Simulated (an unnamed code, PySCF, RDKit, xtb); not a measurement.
# CHBClSn+: from the formula to a structure, part 2 of 2

Task: start from the formula CHBClSn+ (charge +1), draw up candidate structures, narrow them down in stages, and characterise the one that lies lowest at 1000 K.

xtb, the unnamed code and PySCF; isolated molecules. The steps go on from the part before.

**10. Last filter: a higher level**

Single points at CCSD(T)/def2-TZVP on the refined geometries decide the order.

c796a, CCSD(T)/def2-TZVP:

File input.yaml:

```yaml
crystal:
  periodic: [false, false, false]
  atoms:
    - symbol: C
      position_ang: [-0.082239, -0.587297, -0.118813]
    - symbol: B
      position_ang: [-1.417403, -1.061381, -0.121327]
    - symbol: Cl
      position_ang: [-2.991371, -1.580642, -0.011106]
    - symbol: Sn
      position_ang: [0.885714, 0.320602, 1.494852]
    - symbol: H
      position_ang: [0.559415, -0.675470, -1.020356]
basis:
  gaussian:
    orbitals: def2-TZVP
total_charge: 1
correlation:
  method: ccsd_t
  frozen_orbitals: {H: 0, Sn: 4, B: 1, C: 1, Cl: 5}
```

Command:

```
$ dft run input.yaml --threads 1 --pin off --max-ram 2610MiB --events-out events.jsonl --progress --plain --runs-dir runs
```

Output, cut to the lines that bear on the results:

```text
Warning: RAYON_NUM_THREADS=1 ignored (pool sized by the plan → 1); use --threads N
Functional definition: HF
  name "HF"
[...]
1137 factors; integrals over basis functions are off by at most 1.0e-3 eV
[...]
mean field -20021.69414677 eV, -735.7836887022 hartree, gradient 1.5e-6 eV, S^2 0.000000; 1 other end points of the search recorded, 0 dependent functions left out
11 core orbitals not correlated: weight in the atoms' cores, before any rotation towards them, 1.000 or more for the frozen orbitals, at most 0.000 for the correlated occupied ones
reference -20021.69414677 eV, -735.7836887022 hartree; 14, 14 occupied and 130, 130 virtual orbitals, 1137 factors
second order -19.19390991 eV of doubles, -0.00000000 eV of singles
cycle   1  -19.03496331 eV  change    1.6e-1 eV  update   1.2e-1
[...]
cycle  11  -19.61607777 eV  change    1.5e-5 eV  update   1.4e-5
perturbative correction -0.89887735 eV, -0.0330331333 hartree
Total energy: -20042.20910190 eV, -736.5375993974 hartree
```

Wall time 83 s (1 thread of Arm Neoverse V2, shared host); peak memory 1.2 GiB.

**11. c700b at CCSD(T)/def2-TZVP**

File input.yaml:

```yaml
crystal:
  periodic: [false, false, false]
  atoms:
    - {symbol: C, position_ang: [-0.071122, 0.360024, -0.616914]}
    - {symbol: B, position_ang: [-0.672537, -0.757116, -1.327761]}
    - {symbol: Cl, position_ang: [-1.567289, -1.859311, -2.202191]}
    - {symbol: Sn, position_ang: [1.771606, -0.881426, 0.035531]}
    - {symbol: H, position_ang: [-0.330279, 1.416458, -0.420229]}
basis:
  gaussian:
    orbitals: def2-TZVP
correlation:
  method: ccsd_t
  frozen_orbitals: {H: 0, Sn: 4, B: 1, C: 1, Cl: 5}
magnetization:
  spin_polarized: true
  initial_magnetization: 2
total_charge: 1
scf:
  omitted_lower_state_checks: [cluster_reference]
```

Command:

```
$ dft run input.yaml --threads 1 --pin off --max-ram 2610MiB --events-out events.jsonl --progress --plain --runs-dir runs
```

Output:

```text
Warning: RAYON_NUM_THREADS=1 ignored (pool sized by the plan → 1); use --threads N
Functional definition: HF
  name "HF"
  exchange = exact_x
  correlation = 0
these checks for a lower state are left out or cut short: cluster_reference
1139 factors; integrals over basis functions are off by at most 7.2e-4 eV
mean field evaluation 1: about -20009.8894 eV, gradient 3.5e1 eV
mean field evaluation 2: about -20009.8967 eV, gradient 3.5e1 eV
mean field evaluation 4: about -20018.8929 eV, gradient 5.1e0 eV
mean field evaluation 8: about -20019.5895 eV, gradient 4.0e-1 eV
mean field evaluation 16: about -20019.6003 eV, gradient 3.4e-2 eV
mean field evaluation 32: about -20020.3464 eV, gradient 9.8e-3 eV
mean field evaluation 64: about -20018.5696 eV, gradient 4.4e0 eV
mean field evaluation 96: about -20020.0983 eV, gradient 1.3e0 eV
mean field evaluation 128: about -20019.6004 eV, gradient 1.5e-4 eV
mean field -20020.34635464 eV, -735.7341582547 hartree, gradient 1.6e-6 eV, S^2 2.025428; 9 other end points of the search recorded, 0 dependent functions left out
11 core orbitals not correlated: weight in the atoms' cores, before any rotation towards them, 1.000 or more for the frozen orbitals, at most 0.000 for the correlated occupied ones
reference -20020.34635464 eV, -735.7341582547 hartree; 15, 13 occupied and 129, 131 virtual orbitals, 1139 factors
second order -18.23278469 eV of doubles, -0.00000000 eV of singles
cycle   1  -18.37592475 eV  change   -1.4e-1 eV  update   1.1e-1
cycle   2  -18.85466158 eV  change   -4.8e-1 eV  update   3.5e-2
cycle   3  -18.96465284 eV  change   -1.1e-1 eV  update   2.4e-2
cycle   4  -18.95333141 eV  change    1.1e-2 eV  update   9.0e-3
cycle   5  -18.95136689 eV  change    2.0e-3 eV  update   5.1e-3
cycle   6  -18.95380665 eV  change   -2.4e-3 eV  update   2.1e-3
cycle   7  -18.95402262 eV  change   -2.2e-4 eV  update   8.9e-4
cycle   8  -18.95422415 eV  change   -2.0e-4 eV  update   3.3e-4
cycle   9  -18.95427888 eV  change   -5.5e-5 eV  update   1.3e-4
cycle  10  -18.95417667 eV  change    1.0e-4 eV  update   6.2e-5
```

Run time: 9.9 min. Hardware: 1 thread of Arm Neoverse V2, shared host.

Not all finalists finished at this level, so the ranking falls back on PBE-D3(BJ)/def2-SVP.

**12. Putting it together**

Energies in kcal/mol from c796a; G adds the thermal terms to the PBE-D3(BJ)/def2-SVP energy. The columns left of the relaxed level are at the tight-binding geometries, except for labels with r, relaxed at the screening level.

| label | SMILES | spin | r2SCAN-D4/def2-SVP | PBE-D3(BJ)/def2-SVP | G | share at equilibrium | T1 |
| --- | --- | --- | --- | --- | --- | --- | --- |
| c796a | Cl[B+][CH]=[Sn] | singlet | 0.0 | 0.0 | 0.0 | 100.0 % | 0.017 |
| c700b | [Cl][B][CH][Sn] ‡ | triplet | 39.7 | 44.3 | 40.1 | < 0.1 % | – |
| c194ar | [Sn][C]1[BH][Cl]1 ‡ | singlet | 49.7 | 51.8 | 49.5 | < 0.1 % | 0.019 |

‡ marks the bonded skeleton alone, with all bonds drawn single: no Lewis structure was assigned that passes a check against the bond lengths.

Lowest found: c796a, `Cl[B+][CH]=[Sn]`, a singlet of point group Cs. Bond lengths: C1–B2 1.417 Å, B2–Cl3 1.661 Å, C1–Sn4 2.089 Å, C1–H5 1.110 Å. Angles: C1–B2–Cl3 175.9°, B2–C1–Sn4 125.7°, B2–C1–H5 121.1°, Sn4–C1–H5 113.2°.

```xyz
5

C    -0.0822   -0.5873   -0.1188
B    -1.4174   -1.0614   -0.1213
Cl   -2.9914   -1.5806   -0.0111
Sn    0.8857    0.3206    1.4949
H     0.5594   -0.6755   -1.0204
```

**13. Density, orbitals and dipole (PBE0/def2-TZVPD)**

File input.yaml:

```yaml
crystal:
  periodic: [false, false, false]
  atoms:
    - {symbol: C, position_ang: [-0.082239, -0.587297, -0.118813]}
    - {symbol: B, position_ang: [-1.417403, -1.061381, -0.121327]}
    - {symbol: Cl, position_ang: [-2.991371, -1.580642, -0.011106]}
    - {symbol: Sn, position_ang: [0.885714, 0.320602, 1.494852]}
    - {symbol: H, position_ang: [0.559415, -0.675470, -1.020356]}
basis:
  gaussian: {orbitals: def2-TZVPD}
total_charge: 1
hamiltonian: {xc: pbe0}
output: {forces: true, orbitals: {seedname: orbitals}}
```

Command:

```
$ dft run input.yaml --threads 1 --pin off --max-ram 2610MiB --events-out events.jsonl --progress --plain --runs-dir runs
```

Output, cut to the lines that bear on the results:

```text
Warning: RAYON_NUM_THREADS=1 ignored (pool sized by the plan → 1); use --threads N
Functional definition: PBE0
  name "PBE0"
[...]
1186 factors; their error is unknown
[...]
mean field -20071.20234424 eV, -737.6030814011 hartree, gradient 5.0e-5 eV, S^2 0.000000; 0 other end points of the search recorded, 0 dependent functions left out
[...]
reference -20071.20238448 eV, -737.6030828800 hartree; 25, 25 occupied and 160, 160 virtual orbitals, 1186 factors
Total energy: -20071.20238448 eV, -737.6030828800 hartree
Atom 0 at    -0.082239    -0.587297    -0.118813 Å, force    -0.095547    -0.031600     0.006507 eV/Å
Atom 1 at    -1.417403    -1.061381    -0.121327 Å, force     0.291320     0.123612     0.058191 eV/Å
Atom 2 at    -2.991371    -1.580642    -0.011106 Å, force     0.473993     0.155194    -0.036572 eV/Å
Atom 3 at     0.885714     0.320602     1.494852 Å, force    -0.318950    -0.283323    -0.486477 eV/Å
Atom 4 at     0.559415    -0.675470    -1.020356 Å, force    -0.350816     0.036117     0.458353 eV/Å
Dipole moment:     0.137515     0.063812     0.043072 e Å
```

Wall time 11 s (1 thread of Arm Neoverse V2, shared host).

**14. Frequencies after a tight-binding relaxation (GFN2-xTB)**

File start.xyz:

```xyz
5
c796a
C     -0.082239    -0.587297    -0.118813
B     -1.417403    -1.061381    -0.121327
Cl    -2.991371    -1.580642    -0.011106
Sn     0.885714     0.320602     1.494852
H      0.559415    -0.675470    -1.020356
```

Command:

```
$ xtb start.xyz --gfn 2 --ohess tight --chrg 1
```

Output, cut to the lines that bear on the results:

```text
* xtb version 6.7.1
[...]
          :  # basis functions                  29          :
[...]
          :  # electrons                        18          :
[...]
          :  Hamiltonian                  GFN2-xTB          :
[...]
          :  net charge                          1          :
          :  unpaired electrons                  0          :
[...]
   *** convergence criteria satisfied after 28 iterations ***
[...]
   *** GEOMETRY OPTIMIZATION CONVERGED AFTER 10 ITERATIONS ***
[...]
   *** convergence criteria satisfied after 3 iterations ***
[...]
         ::                     SUMMARY                     ::
         :::::::::::::::::::::::::::::::::::::::::::::::::::::
         :: total energy             -10.101371384744 Eh    ::
         :: gradient norm              0.000276677242 Eh/a0 ::
         :: HOMO-LUMO gap              2.505390489143 eV    ::
         ::.................................................::
         :: SCC energy               -10.173541763363 Eh    ::
         :: -> isotropic ES            0.096379664574 Eh    ::
         :: -> anisotropic ES         -0.012884671891 Eh    ::
         :: -> anisotropic XC         -0.007164315276 Eh    ::
         :: -> dispersion             -0.003379753078 Eh    ::
         :: repulsion energy           0.072170378619 Eh    ::
         :: add. restraining           0.000000000000 Eh    ::
         :: total charge               1.000000000000 e     ::
         :::::::::::::::::::::::::::::::::::::::::::::::::::::
[...]
         9        2.0000           -0.5568952             -15.1539 (HOMO)
        10                         -0.4648238             -12.6485 (LUMO)
[...]
     #   Z          covCN         q      C6AA      α(0)
     1   6          2.710    -0.219    33.810     9.518
     2   5          1.738     0.325    34.728    12.418
     3  17          0.825     0.106    95.989    14.988
     4  50          0.888     0.578   477.690    47.982
     5   1          0.924     0.210     1.050     1.603
[...]
          | TOTAL ENERGY              -10.101371384744 Eh   |
          | TOTAL ENTHALPY            -10.078392711544 Eh   |
          | TOTAL FREE ENERGY         -10.115363268699 Eh   |
          | GRADIENT NORM               0.000276329732 Eh/α |
[...]
```

**15. Electronic excitations (TD-B3LYP/def2-SVPD)**

An in-house driver calls PySCF's response routines at TD-B3LYP/def2-SVPD; it has no typed input.

Output:

```text
coarse grid: 27176 points
cycle   1  E = -731.4394551956  dE = -1.608e+01  |g| = 3.478e+00  |ddm| = 1.227e+01
cycle   2  E = -625.0427930372  dE =  1.064e+02  |g| = 1.273e+01  |ddm| = 2.700e+01
cycle   3  E = -730.4796162940  dE = -1.054e+02  |g| = 3.641e+00  |ddm| = 2.368e+01
cycle   4  E = -737.1614918613  dE = -6.682e+00  |g| = 1.389e+00  |ddm| = 5.656e+00
cycle   5  E = -737.4060353709  dE = -2.445e-01  |g| = 9.496e-01  |ddm| = 2.835e+00
cycle   6  E = -737.6595807292  dE = -2.535e-01  |g| = 2.928e-01  |ddm| = 1.291e+00
cycle   7  E = -737.6928126445  dE = -3.323e-02  |g| = 1.352e-01  |ddm| = 5.347e-01
cycle   8  E = -737.6981366425  dE = -5.324e-03  |g| = 4.135e-02  |ddm| = 2.063e-01
cycle   9  E = -737.6985870730  dE = -4.504e-04  |g| = 7.126e-03  |ddm| = 5.781e-02
cycle  10  E = -737.6986133365  dE = -2.626e-05  |g| = 1.233e-03  |ddm| = 1.450e-02
cycle  11  E = -737.6986138216  dE = -4.851e-07  |g| = 3.802e-04  |ddm| = 2.533e-03
final grid: 53584 points
cycle  12  E = -737.6985860893  dE =  1.201e-08  |g| = 4.176e-04  |ddm| = 1.406e-03
cycle  13  E = -737.6985860096  dE =  7.972e-08  |g| = 6.269e-04  |ddm| = 1.356e-03
cycle  14  E = -737.6985861453  dE = -1.357e-07  |g| = 1.056e-04  |ddm| = 9.174e-04
cycle  15  E = -737.6985861490  dE = -3.673e-09  |g| = 2.915e-05  |ddm| = 1.490e-04
cycle  16  E = -737.6985861493  dE = -2.625e-10  |g| = 2.264e-06  |ddm| = 3.088e-05
converged SCF energy = -737.6985861493

Static polarisability (au): isotropic 76.966, principal 50.175 57.842 122.881

Singlet excitations
state   eV       nm        f      main configurations
  1   2.3846    519.9   0.00000   H->L 1.00
  2   3.5016    354.1   0.03300   H-1->L 0.89, H->L+1 0.09
  3   3.6614    338.6   0.10911   H->L+1 0.83, H-1->L 0.10
  4   3.9459    314.2   0.02359   H-1->L+1 0.99
  5   4.2510    291.7   0.00000   H->L+2 0.99
  6   5.9854    207.1   0.18715   H-1->L+2 0.44, H-2->L 0.39, H->L+4 0.10
  7   6.0321    205.5   0.10857   H-2->L 0.59, H-1->L+2 0.29
  8   6.0520    204.9   0.00002   H-3->L 0.99

Triplet excitations (Tamm-Dancoff, eV): 2.2108 2.3512 2.7062
```

The roots found:

| excited state | energy (eV) | strength |
| --- | --- | --- |
| 1 | 2.385 | 0.0000 |
| 2 | 3.502 | 0.0330 |
| 3 | 3.661 | 0.1091 |
| 4 | 3.946 | 0.0236 |
| 5 | 4.251 | 0.0000 |
| 6 | 5.985 | 0.1872 |
| 7 | 6.032 | 0.1086 |
| 8 | 6.052 | 0.0000 |

**16. One electron fewer at the same geometry (PBE0/def2-TZVPD)**

Changes to input.yaml since step 13:

```diff
@@ -9,5 +9,9 @@
 basis:
-  gaussian: {orbitals: def2-TZVPD}
-total_charge: 1
-hamiltonian: {xc: pbe0}
-output: {forces: true, orbitals: {seedname: orbitals}}
+  gaussian:
+    orbitals: def2-TZVPD
+total_charge: 2
+magnetization:
+  spin_polarized: true
+  initial_magnetization: 1
+hamiltonian:
+  xc: pbe0
```

Command:

```
$ dft run input.yaml --threads 1 --pin off --max-ram 2610MiB --events-out events.jsonl --progress --plain --runs-dir runs
```

Output:

```text
Warning: RAYON_NUM_THREADS=1 ignored (pool sized by the plan → 1); use --threads N
Functional definition: PBE0
  name "PBE0"
  parameter a = 0.25
  parameter kappa = 0.804
  parameter beta = 0.06672455060314922
  exchange = (1 - a)*pbe_x(kappa = kappa, mu = beta*pi^2/3) + a*exact_x
  correlation = pbe_c(beta = beta)
1186 factors; their error is unknown
mean field evaluation 1: about -20026.8750 eV, gradient 7.2e1 eV
mean field evaluation 2: about -19858.6098 eV, gradient 1.4e2 eV
mean field evaluation 4: about -20054.5926 eV, gradient 1.7e1 eV
mean field evaluation 8: about -20056.1262 eV, gradient 5.4e-1 eV
mean field evaluation 16: about -20056.1302 eV, gradient 1.5e-1 eV
mean field -20057.37864395 eV, -737.0950697855 hartree, gradient 9.8e-6 eV, S^2 0.754743; 2 other end points of the search recorded, 0 dependent functions left out
reference -20057.37867824 eV, -737.0950710458 hartree; 25, 24 occupied and 160, 161 virtual orbitals, 1186 factors
Total energy: -20057.37867824 eV, -737.0950710458 hartree
```

Wall time 22 s (1 thread of Arm Neoverse V2, shared host).

Difference from the parent: 13.82 eV.

**17. One electron more at the same geometry (PBE0/def2-TZVPD)**

Changes to input.yaml since step 16:

```diff
@@ -11,3 +11,2 @@
     orbitals: def2-TZVPD
-total_charge: 2
 magnetization:
@@ -17 +16,3 @@
   xc: pbe0
+scf:
+  lower_state_search: "off"
```

Command:

```
$ dft run input.yaml --threads 1 --pin off --max-ram 2610MiB --events-out events.jsonl --progress --plain --runs-dir runs
```

Output, cut to the lines that bear on the results:

```text
Warning: RAYON_NUM_THREADS=1 ignored (pool sized by the plan → 1); use --threads N
Functional definition: PBE0
  name "PBE0"
[...]
1186 factors; their error is unknown
[...]
mean field -20077.50326905 eV, -737.8346361171 hartree, gradient 6.4e-6 eV, S^2 0.755227; 0 other end points of the search recorded, 0 dependent functions left out
reference -20077.50331057 eV, -737.8346376430 hartree; 26, 25 occupied and 159, 160 virtual orbitals, 1186 factors
Total energy: -20077.50331057 eV, -737.8346376430 hartree
Checks for a lower state left out: stability, starts, cluster_reference, orbital_swaps, neighbouring_geometries, increment
```

It took 9.6 s on 1 thread of Arm Neoverse V2, shared host.

Parent less the species with the added electron: 6.30 eV.

**18. The triplet at the same geometry (PBE0/def2-TZVPD)**

File input.yaml:

```yaml
crystal:
  periodic: [false, false, false]
  atoms:
    - symbol: C
      position_ang: [-0.082239, -0.587297, -0.118813]
    - symbol: B
      position_ang: [-1.417403, -1.061381, -0.121327]
    - symbol: Cl
      position_ang: [-2.991371, -1.580642, -0.011106]
    - symbol: Sn
      position_ang: [0.885714, 0.320602, 1.494852]
    - symbol: H
      position_ang: [0.559415, -0.675470, -1.020356]
basis:
  gaussian:
    orbitals: def2-TZVPD
total_charge: 1
magnetization:
  spin_polarized: true
  initial_magnetization: 2
hamiltonian:
  xc: pbe0
```

Command:

```
$ dft run input.yaml --threads 1 --pin off --max-ram 2610MiB --events-out events.jsonl --progress --plain --runs-dir runs
```

Output:

```text
Warning: RAYON_NUM_THREADS=1 ignored (pool sized by the plan → 1); use --threads N
Functional definition: PBE0
  name "PBE0"
  parameter a = 0.25
  parameter kappa = 0.804
  parameter beta = 0.06672455060314922
  exchange = (1 - a)*pbe_x(kappa = kappa, mu = beta*pi^2/3) + a*exact_x
  correlation = pbe_c(beta = beta)
1186 factors; their error is unknown
mean field evaluation 1: about -20040.8458 eV, gradient 6.5e1 eV
mean field evaluation 2: about -19853.4492 eV, gradient 1.5e2 eV
mean field evaluation 4: about -20067.8887 eV, gradient 9.9e0 eV
mean field evaluation 8: about -20068.4241 eV, gradient 2.2e-1 eV
mean field evaluation 16: about -20068.5312 eV, gradient 1.5e-3 eV
mean field evaluation 32: about -20068.8814 eV, gradient 1.5e-2 eV
mean field -20068.88135466 eV, -737.5177866073 hartree, gradient 2.2e-6 eV, S^2 2.006624; 4 other end points of the search recorded, 0 dependent functions left out
reference -20068.88139626 eV, -737.5177881362 hartree; 26, 24 occupied and 159, 161 virtual orbitals, 1186 factors
Total energy: -20068.88139626 eV, -737.5177881362 hartree
```

Wall time 50 s (1 thread of Arm Neoverse V2, shared host); peak memory 0.73 GiB.

It lies 2.32 eV above the singlet.

**19. Stability of the closed-shell solution (PBE0/def2-SVP)**

File input.py:

```python
from pyscf import gto, dft

system = gto.Mole()
system.atom = [
    ('C', (-0.082239, -0.587297, -0.118813)),
    ('B', (-1.417403, -1.061381, -0.121327)),
    ('Cl', (-2.991371, -1.580642, -0.011106)),
    ('Sn', (0.885714, 0.320602, 1.494852)),
    ('H', (0.559415, -0.675470, -1.020356)),
]
system.charge = 1
system.ecp = {'Sn': 'def2-svp'}
system.basis = 'def2-svp'
system.verbose = 3
system.max_memory = 1860
system.spin = 0
system.build()

ks = dft.RKS(system, xc='pbe0')
ks = ks.density_fit(auxbasis='def2-universal-jkfit')
ks.grids.level = 3
ks.max_cycle = 100
ks.kernel()
if not ks.converged:
    ks = ks.newton().run(ks.mo_coeff, ks.mo_occ)

e_tot = ks.e_tot
print('E = %.10f Eh' % e_tot)
mo_i, mo_e, stable_i, stable_e = ks.stability(internal=True, external=True, return_status=True)
print('stable: internal', stable_i, 'external', stable_e)
```

Command:

```
$ OMP_NUM_THREADS=1 python input.py
```

Output:

```text
converged SCF energy = -737.370173552677
E = -737.3701735527 Eh
<class 'pyscf.df.df_jk.DFRKS'> wavefunction is stable in the internal stability analysis
<class 'pyscf.df.df_jk.DFRKS'> wavefunction is stable in the real -> complex stability analysis
<class 'pyscf.df.df_jk.DFRKS'> wavefunction is stable in the RHF/RKS -> UHF/UKS stability analysis
stable: internal True external True
```

**20. Summary of results**

The summary covers parts 1 to 2.

```
                                                      quantity                                                                               value
                                        lowest structure found                                                        Cl[B+][CH]=[Sn], singlet, Cs
                                                 next finalist                               [Cl][B][CH][Sn] ‡, triplet, 40.1 kcal/mol higher in G
                     share at equilibrium, among the finalists                                                                             100.0 %
                                                        funnel  55 starts, 26 minima at GFN2-xTB, 8 screening runs, 3 rescued, 3 relaxed, 3 ranked
harmonic wavenumbers, lowest and highest (PBE-D3(BJ)/def2-SVP)                                                                    66 and 3070 cm⁻¹
                           rotational constants, same geometry                                                        0.7403, 0.02737, 0.0264 cm⁻¹
                                 HOMO energy (PBE0/def2-TZVPD)                                                                           -12.01 eV
                                 LUMO energy (PBE0/def2-TZVPD)                                                                            -8.09 eV
                               HOMO–LUMO gap (PBE0/def2-TZVPD)                                                                             3.92 eV
                        lowest excitation (TD-B3LYP/def2-SVPD)                                                                 2.38 eV (f = 0.000)
                  strongest of the states computed, same level                                                                 5.99 eV (f = 0.187)
           lowest triplet excitation, same level, Tamm-Dancoff                                                                             2.21 eV
                                    vertical ionisation energy                                                                            13.82 eV
                vertical recombination energy (electron added)                                                                             6.30 eV
                                 vertical triplet less singlet                                                                            +2.32 eV
```

What this shows: The search ends on `Cl[B+][CH]=[Sn]`. The margin of 40.1 kcal/mol over the next finalist is beyond the usual error of the last level; it says nothing of structures that weren't ranked. r2SCAN-D4/def2-SVP already puts its bonding pattern lowest among the structures in one piece. Spin-orbit coupling, which matters for elements this heavy, is left out. Lowest found is not proven lowest: the search is finite, and each finalist counts with one conformer.

‡ marks the bonded skeleton alone, with all bonds drawn single: no Lewis structure was assigned that passes a check against the bond lengths.
